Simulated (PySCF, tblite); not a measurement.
# C4H6F3P, a complex of two parts: infrared bands, NMR shifts, interaction energy, core binding energies and electronic excitations

What infrared bands, NMR shifts, interaction energy, core binding energies and electronic excitations should one expect for `FP(F)F` with `CC#CC`?

Programs: tblite 0.8.0 and PySCF 2.14.0. All values are calculated, for the isolated system unless a continuum is named. Atoms count from 0, parts from 1.

### 1 Starting point

14 atoms, charge 0, multiplicity 1; geometry: rigid parts in contact. Parts: 1 = atoms 0–3, `FP(F)F`, charge 0; 2 = atoms 4–13, `CC#CC`, charge 0.

### 2 Docking the parts with GFN2-xTB

What the job is given:

```
{"job": {"kind": "dock", "xc": "GFN2-xTB", "basis": "xTB"}, "charge": 0, "multiplicity": 1, "parts": [{"atoms": "0-3", "charge": 0, "multiplicity": 1}, {"atoms": "4-13", "charge": 0, "multiplicity": 1}]}
F     -0.929225    -0.975950    -0.220929
P     -0.003527    -0.001172     0.642448
F      1.312085    -0.317454    -0.207611
F     -0.379333     1.294576    -0.213908
C      2.569648     1.398896     4.506464
C      1.786765     2.172469     3.565255
C      1.138640     2.808011     2.783566
C      0.360275     3.579667     1.837197
H      1.914597     0.775030     5.114731
H      3.269254     0.757334     3.970385
H      3.132025     2.063341     5.162634
H      0.746732     4.597133     1.777506
H     -0.682886     3.616275     2.151093
H      0.414994     3.122897     0.848996
```

Level: GFN2-xTB search for minima from random contacts, gas phase.

Launch:

```console
$ OMP_NUM_THREADS=1 python cluster_run.py task.json out
```

The driver reads the jobs from task.json and runs them one after another.

What it wrote:

```text
step      E/eV     max force
  0    -772.93141    0.243
  1    -772.93306    0.190
  2    -772.93375    0.504
  3    -772.93592    0.184
  4    -772.93701    0.147
  5    -772.93865    0.131
  6    -772.93983    0.178
  7    -772.94268    0.228
  8    -772.94622    0.277
  9    -772.94989    0.238
 10    -772.95264    0.160
 11    -772.95520    0.170
 12    -772.95728    0.188
 13    -772.95914    0.159
 14    -772.96048    0.071
 15    -772.96111    0.046
 16    -772.96139    0.046
 17    -772.96162    0.041
 18    -772.96196    0.044
 19    -772.96248    0.067
 20    -772.96320    0.080
 21    -772.96398    0.073
 22    -772.96470    0.067
 23    -772.96544    0.068
 24    -772.96650    0.103
 25    -772.96819    0.141
 26    -772.97030    0.146
 27    -772.97212    0.125
 28    -772.97318    0.119
 29    -772.97352    0.224
 30    -772.97524    0.095
 31    -772.97615    0.068
 32    -772.97818    0.070
 33    -772.97885    0.090
 34    -772.97999    0.099
 35    -772.98232    0.111
 36    -772.98575    0.114
 37    -772.98827    0.176
 38    -772.98863    0.245
 39    -772.99160    0.126
 40    -772.99368    0.141
 41    -772.99883    0.197
 42    -773.00155    0.176
 43    -773.00481    0.166
 44    -773.00626    0.320
 45    -773.00919    0.172
 46    -773.01198    0.142
 47    -773.01616    0.144
 48    -773.02614    0.176
 49    -773.03382    0.146
 50    -773.03830    0.146
 51    -773.04082    0.119
 52    -773.04178    0.114
 53    -773.04248    0.045
 54    -773.04297    0.037
 55    -773.04320    0.047
 56    -773.04339    0.043
 57    -773.04376    0.056
 58    -773.04430    0.076
 59    -773.04505    0.086
 60    -773.04600    0.099
 61    -773.04739    0.124
 62    -773.04938    0.140
 63    -773.05180    0.122
 64    -773.05407    0.105
 65    -773.05562    0.130
 66    -773.05662    0.186
 67    -773.05770    0.171
 68    -773.05853    0.150
 69    -773.05849    0.242
 70    -773.05937    0.090
 71    -773.05966    0.069
 72    -773.06044    0.053
 73    -773.06186    0.068
 74    -773.06255    0.103
 75    -773.06303    0.043
 76    -773.06328    0.061
 77    -773.06353    0.059
 78    -773.06395    0.040
 79    -773.06417    0.035
 80    -773.06432    0.033
 81    -773.06442    0.028
 82    -773.06455    0.029
 83    -773.06470    0.034
 84    -773.06489    0.036
 85    -773.06512    0.045
 86    -773.06540    0.055
 87    -773.06575    0.082
 88    -773.06621    0.107
 89    -773.06675    0.117
 90    -773.06733    0.097
 91    -773.06789    0.079
 92    -773.06837    0.062
 93    -773.06889    0.060
 94    -773.06960    0.073
 95    -773.07046    0.083
 96    -773.07065    0.183
 97    -773.07207    0.084
 98    -773.07303    0.086
 99    -773.07668    0.169
100    -773.07888    0.200
101    -773.08149    0.142
102    -773.08293    0.134
103    -773.08342    0.184
104    -773.08500    0.136
105    -773.08652    0.087
106    -773.08829    0.096
107    -773.09014    0.134
108    -773.09211    0.136
109    -773.09406    0.147
110    -773.09715    0.179
111    -773.09851    0.222
112    -773.10698    0.146
113    -773.11469    0.242
114    -773.11904    0.156
115    -773.12079    0.192
116    -773.12270    0.082
117    -773.12320    0.196
118    -773.12397    0.087
119    -773.12410    0.102
120    -773.12432    0.034
121    -773.12444    0.049
122    -773.12458    0.050
123    -773.12477    0.028
124    -773.12490    0.033
125    -773.12505    0.057
126    -773.12523    0.062
127    -773.12546    0.049
128    -773.12572    0.037
129    -773.12599    0.049
130    -773.12631    0.059
131    -773.12667    0.045
132    -773.12707    0.051
133    -773.12748    0.067
134    -773.12789    0.079
135    -773.12827    0.064
136    -773.12858    0.054
137    -773.12883    0.047
138    -773.12909    0.070
139    -773.12942    0.076
140    -773.12987    0.065
141    -773.13046    0.062
142    -773.13124    0.104
143    -773.13230    0.170
144    -773.13374    0.194
145    -773.13543    0.154
146    -773.13599    0.233
147    -773.13703    0.135
148    -773.13794    0.062
149    -773.13858    0.103
150    -773.13924    0.125
151    -773.14006    0.082
152    -773.14070    0.090
153    -773.14104    0.040
154    -773.14124    0.041
155    -773.14140    0.039
156    -773.14166    0.029
157    -773.14175    0.034
158    -773.14187    0.034
159    -773.14201    0.042
160    -773.14211    0.027
161    -773.14223    0.067
162    -773.14240    0.027
163    -773.14254    0.028
164    -773.14266    0.024
165    -773.14284    0.033
166    -773.14305    0.055
167    -773.14143    0.250
168    -773.14327    0.024
169    -773.14336    0.021
170    -773.14352    0.099
171    -773.14372    0.025
172    -773.14388    0.034
173    -773.14139    0.356
174    -773.14416    0.025
175    -773.14433    0.030
176    -773.14213    0.276
177    -773.14458    0.022
178    -773.14478    0.020
179    -773.14193    0.326
180    -773.14501    0.019
181    -773.14521    0.020
182    -773.14171    0.344
183    -773.14544    0.019
184    -773.14562    0.023
185    -773.14181    0.350
186    -773.14586    0.026
187    -773.14605    0.027
188    -773.14194    0.355
189    -773.14630    0.028
190    -773.14649    0.031
191    -773.14286    0.346
192    -773.14679    0.028
193    -773.14701    0.031
194    -773.14329    0.352
195    -773.14733    0.027
196    -773.14755    0.028
197    -773.14537    0.297
198    -773.14792    0.026
199    -773.14814    0.030
200    -773.14756    0.208
201    -773.14756    0.208
202    -773.14962    0.009

distinct minima (kcal/mol above the one taken): 0.00 0.43
by PBE0-D3(BJ)/def2-SVP single points: 0.00 0.18
binding energy -6.770 kcal/mol
```

The steps of the relaxation: (the energy doesn't fall at every step)

```csv
step,energy from step 0 (eV),largest force (eV/Å)
0,0.0000,0.2422
8,-0.0148,0.2768
16,-0.0300,0.0458
24,-0.0351,0.1031
32,-0.0468,0.0701
40,-0.0623,0.1413
48,-0.0947,0.1754
56,-0.1120,0.0429
64,-0.1227,0.1046
72,-0.1290,0.0530
80,-0.1329,0.0325
88,-0.1348,0.1074
96,-0.1392,0.1835
104,-0.1536,0.1362
112,-0.1756,0.1461
120,-0.1929,0.0343
128,-0.1943,0.0371
136,-0.1972,0.0538
144,-0.2023,0.1943
152,-0.2093,0.0895
160,-0.2107,0.0271
168,-0.2119,0.0240
176,-0.2107,0.2762
184,-0.2142,0.0240
192,-0.2154,0.0281
200,-0.2161,0.2081
202,-0.2182,0.0093
```

Distances of close pairs at the start and the end, largest changes first:

```csv
bond,before (Å),after (Å),change (Å)
F0–P1,1.598,1.618,+0.020
C5–C6,1.198,1.203,+0.005
C6–C7,1.448,1.445,-0.004
C4–C5,1.448,1.449,+0.001
C7–H11,1.090,1.089,-0.001
P1–F3,1.598,1.597,-0.001
C4–H8,1.090,1.089,-0.001
C7–H12,1.090,1.089,-0.001
```

Contacts between the parts in the structure taken on (a selection, picked against the atoms' radii; other short pairs can be missing):

```csv
atoms,distance (Å),kind (by distance and angle),angle (°)
P1···C5,2.71,inside the van der Waals sum,–
```

Minima and a leading contact of each: 0.00 kcal/mol, P1···C5 2.71 Å (inside the van der Waals sum); 0.43 kcal/mol, P1···C5 2.75 Å (inside the van der Waals sum).

### 3 Infrared spectrum: GFN2-xTB

What the job is given:

```
{"job": {"kind": "ir", "xc": "GFN2-xTB", "basis": "xTB"}, "charge": 0, "multiplicity": 1, "parts": [{"atoms": "0-3", "charge": 0, "multiplicity": 1}, {"atoms": "4-13", "charge": 0, "multiplicity": 1}]}
F      0.167242    -1.142078     0.485947
P      0.617396     0.037796     1.496829
F      1.475756     0.763730     0.361146
F     -0.715741     0.870570     1.212773
C      2.177343     1.087289     4.086990
C      1.534766     1.983661     3.147322
C      1.048959     2.827450     2.441303
C      0.443643     3.786984     1.547125
H      1.437190     0.441665     4.558430
H      2.911873     0.467406     3.573309
H      2.683969     1.665625     4.859080
H      0.862263     4.776320     1.727723
H     -0.633489     3.819422     1.707334
H      0.638900     3.505105     0.512573
```

Level: GFN2-xTB harmonic vibrations, gas phase.

What it wrote:

```text
mode    cm-1     km/mol
  1      17.7      0.79
  2      37.6      0.05
  3      79.0      0.13
  4      90.0      0.10
  5      93.3      0.15
  6     107.9      0.01
  7     120.1      9.09
  8     224.5      4.75
  9     235.8     29.55
 10     290.4      0.79
 11     306.0      0.00
 12     316.5     15.40
 13     321.9      5.53
 14     431.4     36.42
 15     684.1    324.66
 16     723.0    195.96
 17     773.8      0.65
 18     797.8    111.25
 19     999.0      1.71
 20    1005.1      0.15
 21    1047.7     11.62
 22    1053.9     15.87
 23    1214.7     42.94
 24    1388.4      0.72
 25    1395.2     11.52
 26    1448.9      5.34
 27    1450.6      5.56
 28    1452.5      6.88
 29    1457.2      8.71
 30    2390.8     27.32
 31    3001.6     13.56
 32    3004.6     20.69
 33    3006.7     11.80
 34    3008.7     28.89
 35    3013.8     30.87
 36    3014.5     10.81
```

The strongest bands and the atoms that carry them:

```csv
cm⁻¹,km/mol,atoms
431,36.4,"F0 28 %, F3 26 %, F2 26 %, P1 21 %"
684,324.7,"F0 48 %, P1 41 %"
723,196.0,"P1 42 %, F2 29 %, F3 29 %"
798,111.2,"P1 43 %, F3 23 %, F2 22 %, F0 11 %"
1215,42.9,"C5 27 %, C6 27 %, C7 13 %, C4 13 %"
3014,30.9,"H12 40 %, H11 28 %, H13 13 %, H10 12 %"
```

Strongest bands of the parts alone (cm⁻¹, km/mol): part 1: 725 (217), 726 (217), 819 (106); part 2: 2998 (54), 2999 (53), 3006 (67).

On forming the cluster at 298.15 K and 1 atm (harmonic, kcal/mol): zero-point energy +0.66, all enthalpy terms beyond the electronic energy +1.12, −TΔS +9.19.

### 4 Shielding tensors: PBE0/pcSseg-1

Same as in step 3 but for these lines:

```diff
@@ -1,2 +1,2 @@
-{"job": {"kind": "ir", "xc": "GFN2-xTB", "basis": "xTB"}, "charge": 0, "multiplicity": 1, "parts": [{"atoms": "0-3", "charge": 0, "multiplicity": 1}, {"atoms": "4-13", "charge": 0, "multiplicity": 1}]}
+{"job": {"kind": "nmr", "xc": "PBE0", "basis": "pcSseg-1"}, "charge": 0, "multiplicity": 1, "parts": [{"atoms": "0-3", "charge": 0, "multiplicity": 1}, {"atoms": "4-13", "charge": 0, "multiplicity": 1}]}
 F      0.167242    -1.142078     0.485947
```

Level: GIAO PBE0/pcSseg-1 NMR shielding, non-relativistic, gas phase.

What it wrote:

```text
coarse grid: 12952 points
cycle   1  E = -796.0749377658  dE =  9.308e-01  |g| = 8.861e-01  |ddm| = 3.845e+00
cycle   2  E = -795.9375342608  dE =  1.374e-01  |g| = 1.317e+00  |ddm| = 1.509e+00
cycle   3  E = -796.2102893154  dE = -2.728e-01  |g| = 1.031e-01  |ddm| = 8.750e-01
cycle   4  E = -796.2117150302  dE = -1.426e-03  |g| = 6.695e-02  |ddm| = 1.654e-01
cycle   5  E = -796.2126834412  dE = -9.684e-04  |g| = 2.338e-02  |ddm| = 6.707e-02
cycle   6  E = -796.2128120458  dE = -1.286e-04  |g| = 3.583e-03  |ddm| = 2.411e-02
cycle   7  E = -796.2128150770  dE = -3.031e-06  |g| = 1.295e-03  |ddm| = 6.678e-03
final grid: 123808 points
cycle   8  E = -796.2780049003  dE = -3.487e-05  |g| = 6.472e-03  |ddm| = 3.515e-02
cycle   9  E = -796.2780034159  dE =  1.484e-06  |g| = 7.188e-03  |ddm| = 1.489e-02
cycle  10  E = -796.2780154584  dE = -1.204e-05  |g| = 1.165e-03  |ddm| = 7.398e-03
cycle  11  E = -796.2780156937  dE = -2.353e-07  |g| = 1.960e-04  |ddm| = 8.198e-04
cycle  12  E = -796.2780156959  dE = -2.186e-09  |g| = 1.793e-04  |ddm| = 2.922e-04
cycle  13  E = -796.2780157031  dE = -7.176e-09  |g| = 9.854e-06  |ddm| = 1.317e-04
cycle  14  E = -796.2780157031  dE = -1.728e-11  |g| = 3.561e-06  |ddm| = 1.154e-05
converged SCF energy = -796.2780157031

GIAO shielding tensors (ppm)
atom      isotropic    diamagn.    paramagn.     s11        s22        s33       span
  0 F      204.890     480.222    -275.332     66.774    210.501    337.395    270.621
  1 P      190.448     967.597    -777.149     93.635    115.503    362.206    268.571
  2 F      220.356     481.502    -261.145    112.359    207.697    341.013    228.653
  3 F      218.131     482.041    -263.909    111.987    208.553    333.854    221.867
  4 C      178.219     243.325     -65.106    169.621    173.834    191.203     21.581
  5 C      102.088     270.786    -168.698     20.812     25.088    260.365    239.553
  6 C       86.020     261.585    -175.565     -2.612     14.662    246.010    248.623
  7 C      181.357     252.430     -71.073    172.255    175.388    196.427     24.172
  8 H       30.065      28.513       1.551     25.305     28.456     36.432     11.127
  9 H       30.066      30.014       0.053     25.119     28.873     36.208     11.089
 10 H       29.487      20.279       9.209     24.186     27.312     36.964     12.778
 11 H       29.686      21.542       8.144     24.301     27.351     37.404     13.102
 12 H       29.629      30.377      -0.748     24.906     27.749     36.232     11.325
 13 H       29.542      35.529      -5.987     24.359     29.312     34.954     10.594

== part 1 alone, relaxed ==
coarse grid: 4888 points
cycle   1  E = -640.3653689211  dE =  4.908e-01  |g| = 8.280e-01  |ddm| = 1.913e+00
cycle   2  E = -640.2176327290  dE =  1.477e-01  |g| = 1.303e+00  |ddm| = 1.189e+00
cycle   3  E = -640.4774952184  dE = -2.599e-01  |g| = 3.427e-02  |ddm| = 6.853e-01
cycle   4  E = -640.4776735017  dE = -1.783e-04  |g| = 1.043e-02  |ddm| = 3.960e-02
cycle   5  E = -640.4776888479  dE = -1.535e-05  |g| = 9.202e-04  |ddm| = 8.343e-03
cycle   6  E = -640.4776890886  dE = -2.407e-07  |g| = 2.570e-04  |ddm| = 1.469e-03
final grid: 46744 points
cycle   7  E = -640.5180092430  dE = -1.446e-05  |g| = 1.449e-03  |ddm| = 8.928e-03
cycle   8  E = -640.5180090456  dE =  1.973e-07  |g| = 1.908e-03  |ddm| = 2.299e-03
cycle   9  E = -640.5180096045  dE = -5.588e-07  |g| = 2.048e-04  |ddm| = 1.089e-03
cycle  10  E = -640.5180096097  dE = -5.203e-09  |g| = 6.728e-05  |ddm| = 1.927e-04
cycle  11  E = -640.5180096101  dE = -4.820e-10  |g| = 3.816e-05  |ddm| = 5.263e-05
cycle  12  E = -640.5180096103  dE = -2.019e-10  |g| = 3.159e-06  |ddm| = 1.871e-05
converged SCF energy = -640.5180096103

GIAO shielding tensors (ppm)
atom      isotropic    diamagn.    paramagn.     s11        s22        s33       span
  0 F      198.545     473.512    -274.967     49.776    202.623    343.235    293.459
  1 P      175.561     958.625    -783.064     85.645     85.690    355.348    269.703
  2 F      198.460     473.517    -275.058     49.566    202.482    343.331    293.764
  3 F      198.451     473.518    -275.067     49.541    202.469    343.343    293.802

== part 2 alone, relaxed ==
coarse grid: 8064 points
cycle   1  E = -155.7004158926  dE =  3.847e-01  |g| = 3.498e-01  |ddm| = 3.267e+00
cycle   2  E = -155.7092733816  dE = -8.857e-03  |g| = 3.012e-01  |ddm| = 9.091e-01
cycle   3  E = -155.7345182807  dE = -2.524e-02  |g| = 2.085e-02  |ddm| = 3.929e-01
cycle   4  E = -155.7346221271  dE = -1.038e-04  |g| = 3.575e-03  |ddm| = 2.815e-02
cycle   5  E = -155.7346248574  dE = -2.730e-06  |g| = 1.364e-03  |ddm| = 6.126e-03
final grid: 77064 points
cycle   6  E = -155.7596346263  dE = -1.855e-05  |g| = 5.199e-03  |ddm| = 3.564e-02
cycle   7  E = -155.7596350522  dE = -4.258e-07  |g| = 5.142e-03  |ddm| = 1.154e-02
cycle   8  E = -155.7596418127  dE = -6.761e-06  |g| = 7.617e-04  |ddm| = 4.987e-03
cycle   9  E = -155.7596419508  dE = -1.381e-07  |g| = 1.439e-04  |ddm| = 6.223e-04
cycle  10  E = -155.7596419553  dE = -4.452e-09  |g| = 5.380e-05  |ddm| = 1.461e-04
cycle  11  E = -155.7596419560  dE = -7.192e-10  |g| = 1.927e-06  |ddm| = 5.091e-05
converged SCF energy = -155.7596419560

GIAO shielding tensors (ppm)
atom      isotropic    diamagn.    paramagn.     s11        s22        s33       span
  0 C      182.129     253.004     -70.875    175.019    175.095    196.274     21.256
  1 C      105.960     264.348    -158.389     21.540     21.608    274.731    253.191
  2 C      105.947     264.362    -158.415     21.514     21.589    274.739    253.225
  3 C      182.146     253.005     -70.859    175.058    175.102    196.280     21.222
  4 H       29.794      29.144       0.650     24.710     28.085     36.587     11.877
  5 H       29.786      29.159       0.627     24.694     28.093     36.570     11.876
  6 H       29.799      29.121       0.678     24.719     28.083     36.596     11.877
  7 H       29.790      29.157       0.633     24.702     28.091     36.579     11.878
  8 H       29.802      29.125       0.677     24.719     28.086     36.600     11.881
  9 H       29.793      29.149       0.644     24.704     28.095     36.579     11.875
```

Run time: 27 s. Hardware: 1 thread of Arm Neoverse V1, shared host; peak memory 0.79 GiB.

Shifts follow as δ = σ(reference) − σ, with reference shieldings (ppm) from runs at the same level and on the same kind of geometry: 1H TMS 31.72, 13C TMS 186.9, 19F CFCl3 170.9, 31P H3PO4 318.4. The references are single molecules in the gas phase, so shifts against H2O, NH3, PH3, H3PO4 or CFCl3 are not on the usual liquid scales and can be off by tens of ppm.

```csv
atoms,environment,σ (ppm),δ (ppm)
C6,carbon bonded to 2 C,86.0,100.9
C5,carbon bonded to 2 C,102.1,84.8
C4,"carbon bonded to C, 3 H",178.2,8.7
C7,"carbon bonded to C, 3 H",181.4,5.6
H10,hydrogen on a carbon bonded to C,29.49,2.23
H13,hydrogen on a carbon bonded to C,29.54,2.18
H12,hydrogen on a carbon bonded to C,29.63,2.09
H11,hydrogen on a carbon bonded to C,29.69,2.03
H8,hydrogen on a carbon bonded to C,30.06,1.65
H9,hydrogen on a carbon bonded to C,30.07,1.65
F0,fluorine bonded to P,204.9,-33.9
F3,fluorine bonded to P,218.1,-47.2
F2,fluorine bonded to P,220.4,-49.4
P1,phosphorus bonded to 3 F,190.4,127.9
```

The run also stored atomic charges by several schemes (e):

```csv
atoms,Mulliken,IAO,Hirshfeld,ESP fit
F0,-0.39,-0.49,-0.18,-0.21
P1,1.10,1.39,0.45,0.49
F2,-0.38,-0.48,-0.15,-0.16
F3,-0.38,-0.48,-0.15,-0.16
C4,-0.16,-0.43,-0.11,-0.57
C5,-0.41,-0.09,-0.07,0.01
C6,-0.13,-0.02,-0.04,-0.03
C7,-0.17,-0.44,-0.10,-0.48
```

Mayer bond orders: F0–P1 0.92, P1–F2 0.91, P1–F3 0.92, C4–C5 1.19, C5–C6 2.58, C6–C7 1.21.

What binding changes (parts relaxed alone, same level, their own basis):

```csv
atom,σ alone (ppm),σ in the cluster,shift on binding (ppm)
F2,198.46,220.36,-21.90
C6,105.95,86.02,+19.93
F3,198.45,218.13,-19.68
P1,175.56,190.45,-14.89
F0,198.54,204.89,-6.35
H10,29.80,29.49,+0.31
H9,29.79,30.07,-0.28
H8,29.79,30.06,-0.27
H13,29.79,29.54,+0.25
```

(Part 1 of 4 ends here.)
